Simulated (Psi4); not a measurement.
**SVWN5/def2-TZVP run of [CuH2O2]− ([Cu(OH)2]-)**

Aim: the vertical ionisation energy of [CuH2O2]− ([Cu(OH)2]-) at SVWN5/def2-TZVP, from 2 runs. 

The results are computed with Psi4 1.11.

3 further runs of the same task are left out: 3 set aside as unsound or not needed.

## 1. The structure to begin with

[CuH2O2]−: 5 atoms, total charge -1, spin state singlet. As SMILES, `[OH][Cu-][OH]`. Geometry: a GFN2-xTB relaxation, a rough one for these elements and not checked as a minimum. This is one conformer, not always the lowest.

Bond lengths: Cu1–O2 1.765 Å, Cu1–O4 1.766 Å, O2–H3 0.961 Å, O4–H5 0.961 Å. Angles: O2–Cu1–O4 179.9°, Cu1–O2–H3 103.9°, Cu1–O4–H5 103.9°.

## 2. Energy and forces at SVWN5/def2-TZVP

calc.inp

```
memory 1.6 GB

molecule {
  -1 1
  Cu    -0.000800    -0.001470     0.000570
  O      0.031600    -0.008930     1.764910
  H     -0.375500     0.827860     2.006460
  O     -0.036230     0.006910    -1.764560
  H      0.380930    -0.824370    -2.007390
  symmetry c1
}

set basis def2-TZVP
set puream true
set e_convergence 1e-09
set d_convergence 1e-08
set scf_type pk
set dft_radial_points 99
set dft_spherical_points 590

energy_value, wavefunction = gradient("scf", dft_functional={"name": "SVWN5", "x_functionals": {"LDA_X": {}}, "c_functionals": {"LDA_C_VWN": {}}}, return_wfn=True)
```

The run is started by

```bash
$ psi4 -n 1 calc.inp calc.out
```

calc.out:

```text
[...]
  Running in c1 symmetry.
[...]
  Nuclear repulsion =  173.747220566689919
[...]
  Multiplicity = 1
[...]
  Nalpha       = 24
  Nbeta        = 24
[...]
    Number of basis functions: 119
[...]
   @RKS iter   1: -1784.82475293225934    1.32311e+00   3.77454e-02 DIIS/ADIIS
[...]
   @RKS iter  15: -1788.51022183510736   -8.86757e-12   2.87598e-09 DIIS
[...]
    Orbital Energies [Eh]
    ---------------------
    Doubly Occupied:
       1A   -320.616168     2A    -37.989908     3A    -33.336918
       4A    -33.331488     5A    -33.329072     6A    -18.352866
       7A    -18.352795     8A     -3.865078     9A     -2.424718
      10A     -2.413069    11A     -2.408267    12A     -0.634954
      13A     -0.626789    14A     -0.194608    15A     -0.168021
      16A     -0.100738    17A     -0.063156    18A     -0.045699
      19A     -0.028338    20A      0.003546    21A      0.004587
      22A      0.012883    23A      0.019699    24A      0.051762
[...]
  @RKS Final Energy: -1788.51022183510736
   => Energetics <=
    Nuclear Repulsion Energy =            173.7472205666899185
    One-Electron Energy =               -2852.9775357954422361
    Two-Electron Energy =                 972.1435098865075588
    DFT Exchange-Correlation Energy =     -81.4234164928627138
    Empirical Dispersion Energy =           0.0000000000000000
    VV10 Nonlocal Energy =                  0.0000000000000000
    Total Energy =                      -1788.5102218351073589
[...]
 Multipole Moments:
 ------------------------------------------------------------------------------------
     Multipole            Electronic (a.u.)      Nuclear  (a.u.)        Total (a.u.)
 ------------------------------------------------------------------------------------
 L = 1.  Multiply by 2.5417464519 to convert [e a0] to [Debye]
 Dipole X            :          0.0009088            0.0053920            0.0063008
 Dipole Y            :         -0.0041407            0.0066387            0.0024981
 Dipole Z            :          0.0027949           -0.0023655            0.0004293
 Magnitude           :                                                    0.0067915
[...]
  -Total Gradient:
     Atom            X                  Y                   Z
    ------   -----------------  -----------------  -----------------
       1        0.000083407884    -0.000038630319     0.000328046382
       2       -0.005340892679     0.010594853799    -0.007151816725
       3        0.005365558218    -0.011095326881    -0.004400324244
       4        0.005472070609    -0.010596732443     0.006760040600
       5       -0.005579884958     0.011136045785     0.004464195977
[...]
```

Run time: 21 s. Hardware: 1 thread of AMD EPYC 9R45 (Zen 5), shared host; peak memory 0.72 GiB.

## 3. Doublet neutral CuH2O2 at the same level

calc.py

```python
import psi4

psi4.set_memory('1600 MB')
psi4.set_num_threads(1)
psi4.set_output_file('psi4.out', False)

molecule = psi4.geometry("""
0 2
Cu
O 1 1.764653
H 2 0.961402 1 103.87172
O 1 1.765505 3 154.85911 2 179.82414
H 4 0.961257 1 103.87177 3 179.43614
units angstrom
symmetry c1
""")

options = {'basis': 'def2-TZVP', 'reference': 'uks', 'puream': True, 'e_convergence': 1e-09, 'd_convergence': 1e-08, 'scf_type': 'pk', 'dft_radial_points': 99, 'dft_spherical_points': 590, 'maxiter': 200}
psi4.set_options(options)

e_tot, wfn = psi4.gradient("scf", dft_functional={"name": "SVWN5", "x_functionals": {"LDA_X": {}}, "c_functionals": {"LDA_C_VWN": {}}}, return_wfn=True)
psi4.oeprop(wfn, "QUADRUPOLE", "MAYER_INDICES", "WIBERG_LOWDIN_INDICES")
print('gradient / Eh bohr^-1')
print(e_tot.np.round(6))
print(f'energy = {wfn.energy():.10f} Eh')
for k, v in sorted(psi4.core.scalar_variables().items()):
    print(f'{k:45s} {v:18.10f}')
```

The run is started by

```bash
$ python calc.py
```

psi4.out:

```text
[...]
  Running in c1 symmetry.
[...]
  Nuclear repulsion =  173.747253596409649
[...]
  Multiplicity = 2
[...]
  Nalpha       = 24
  Nbeta        = 23
[...]
    Number of basis functions: 119
[...]
   @UKS iter   1: -1784.93237363319395    1.21549e+00   3.73094e-02 ADIIS/DIIS
[...]
   @UKS iter  17: -1788.42395102996420   -1.81899e-12   1.69136e-09 DIIS
[...]
   @S^2 Observed:                7.524826054E-01
[...]
    Orbital Energies [Eh]
    ---------------------
    Alpha Occupied:
       1A   -320.925383     2A    -38.307583     3A    -33.655263
       4A    -33.653280     5A    -33.636916     6A    -18.636575
       7A    -18.636519     8A     -4.183989     9A     -2.746923
      10A     -2.740935    11A     -2.711514    12A     -0.909655
      13A     -0.900946    14A     -0.463109    15A     -0.429043
      16A     -0.375359    17A     -0.368189    18A     -0.309773
      19A     -0.308121    20A     -0.300337    21A     -0.300109
      22A     -0.281499    23A     -0.260350    24A     -0.257853
    Alpha Virtual:
      25A     -0.056790    26A      0.006192    27A      0.062645
[...]
  @UKS Final Energy: -1788.42395102996420
   => Energetics <=
    Nuclear Repulsion Energy =            173.7472535964096494
    One-Electron Energy =               -2839.3685486496015073
    Two-Electron Energy =                 958.2872623687052283
    DFT Exchange-Correlation Energy =     -81.0899183454778125
    Empirical Dispersion Energy =           0.0000000000000000
    VV10 Nonlocal Energy =                  0.0000000000000000
    Total Energy =                      -1788.4239510299642006
[...]
  -Total Gradient:
     Atom            X                  Y                   Z
    ------   -----------------  -----------------  -----------------
       1       -0.000157121131     0.000088683490     0.000322267395
       2        0.000146635299    -0.013434785863     0.023296847225
       3       -0.000096685700     0.016489274787    -0.009913448224
       4        0.000006653861     0.013475923644    -0.023675726054
       5        0.000100207803    -0.016619170665     0.009970201496
[...]
 Multipole Moments:
 ------------------------------------------------------------------------------------
     Multipole            Electronic (a.u.)      Nuclear  (a.u.)        Total (a.u.)
 ------------------------------------------------------------------------------------
 L = 1.  Multiply by 2.5417464519 to convert [e a0] to [Debye]
 Dipole X            :          0.0005477           -0.0078003           -0.0072526
 Dipole Y            :          0.0040011           -0.0035543            0.0004468
 Dipole Z            :          0.0022593           -0.0022939           -0.0000346
 Magnitude           :                                                    0.0072665
 L = 2.  Multiply by 1.3450342976 to convert [e a0^2] to [Debye ang]
 Quadrupole XX       :        -18.9293697            0.0004468          -18.9289229
 Quadrupole XY       :          0.0166024           -0.0306181           -0.0140157
[...]
```

On the terminal:

```text
gradient / Eh bohr^-1
[[-1.5700e-04  8.9000e-05  3.2200e-04]
 [ 1.4700e-04 -1.3435e-02  2.3297e-02]
 [-9.7000e-05  1.6489e-02 -9.9130e-03]
 [ 7.0000e-06  1.3476e-02 -2.3676e-02]
 [ 1.0000e-04 -1.6619e-02  9.9700e-03]]
energy = -1788.4239510300 Eh
CURRENT ENERGY                                  -1788.4239510300
CURRENT REFERENCE ENERGY                        -1788.4239510300
DD SOLVATION ENERGY                                 0.0000000000
DFT FUNCTIONAL TOTAL ENERGY                     -1788.4239510300
DFT TOTAL ENERGY                                -1788.4239510300
DFT VV10 ENERGY                                     0.0000000000
DFT XC ENERGY                                     -81.0899183455
GRID ELECTRONS ALPHA                               23.9999999930
GRID ELECTRONS BETA                                23.0000000376
GRID ELECTRONS TOTAL                               47.0000000305
NUCLEAR REPULSION ENERGY                          173.7472535964
ONE-ELECTRON ENERGY                             -2839.3685486496
PCM POLARIZATION ENERGY                             0.0000000000
PE ENERGY                                           0.0000000000
SCF ITERATION ENERGY                            -1788.4239510300
SCF ITERATIONS                                     17.0000000000
SCF TOTAL ENERGY                                -1788.4239510300
TWO-ELECTRON ENERGY                               958.2872623687
XC GRID RADIAL POINTS                              99.0000000000
XC GRID SPHERICAL POINTS                          590.0000000000
XC GRID TOTAL POINTS                           281431.0000000000
```

Wall time 29 s (1 thread of AMD EPYC 9R45 (Zen 5), shared host); peak memory 0.72 GiB.

## 4. Summary of results

Level: SVWN5/def2-TZVP.

```
                                                                quantity           value
                                         singlet [CuH2O2]−: total energy  -1788.51022 Eh
                                          singlet [CuH2O2]−: HOMO energy         1.41 eV
                                          singlet [CuH2O2]−: LUMO energy         4.07 eV
singlet [CuH2O2]−: HOMO–LUMO gap (to an unbound level, set by the basis)         2.66 eV
                             singlet [CuH2O2]−: largest force on an atom      0.712 eV/Å
                                    doublet neutral CuH2O2: total energy  -1788.42395 Eh
                                   doublet neutral CuH2O2: dipole moment          0.02 D
              doublet neutral CuH2O2: HOMO energy (highest over α and β)        -6.85 eV
               doublet neutral CuH2O2: LUMO energy (lowest over α and β)        -6.13 eV
                                            doublet neutral CuH2O2: ⟨S²⟩           0.752
                        doublet neutral CuH2O2: largest force on an atom      1.401 eV/Å
                     vertical detachment energy (to the doublet neutral)        2.348 eV
```

**Reading.** The vertical ionisation energy comes to 2.35 eV (227 kJ/mol). The largest force (singlet [CuH2O2]−) is 0.71 eV/Å: the shape isn't a stationary point for this species at this level. −ε(HOMO) before ionisation, -1.41 eV, is 3.76 eV below this ionisation energy. The HOMO (singlet [CuH2O2]−) lies at positive energy, 1.41 eV, as semi-local functionals often give for anions; only total energies tell whether the electron is bound.
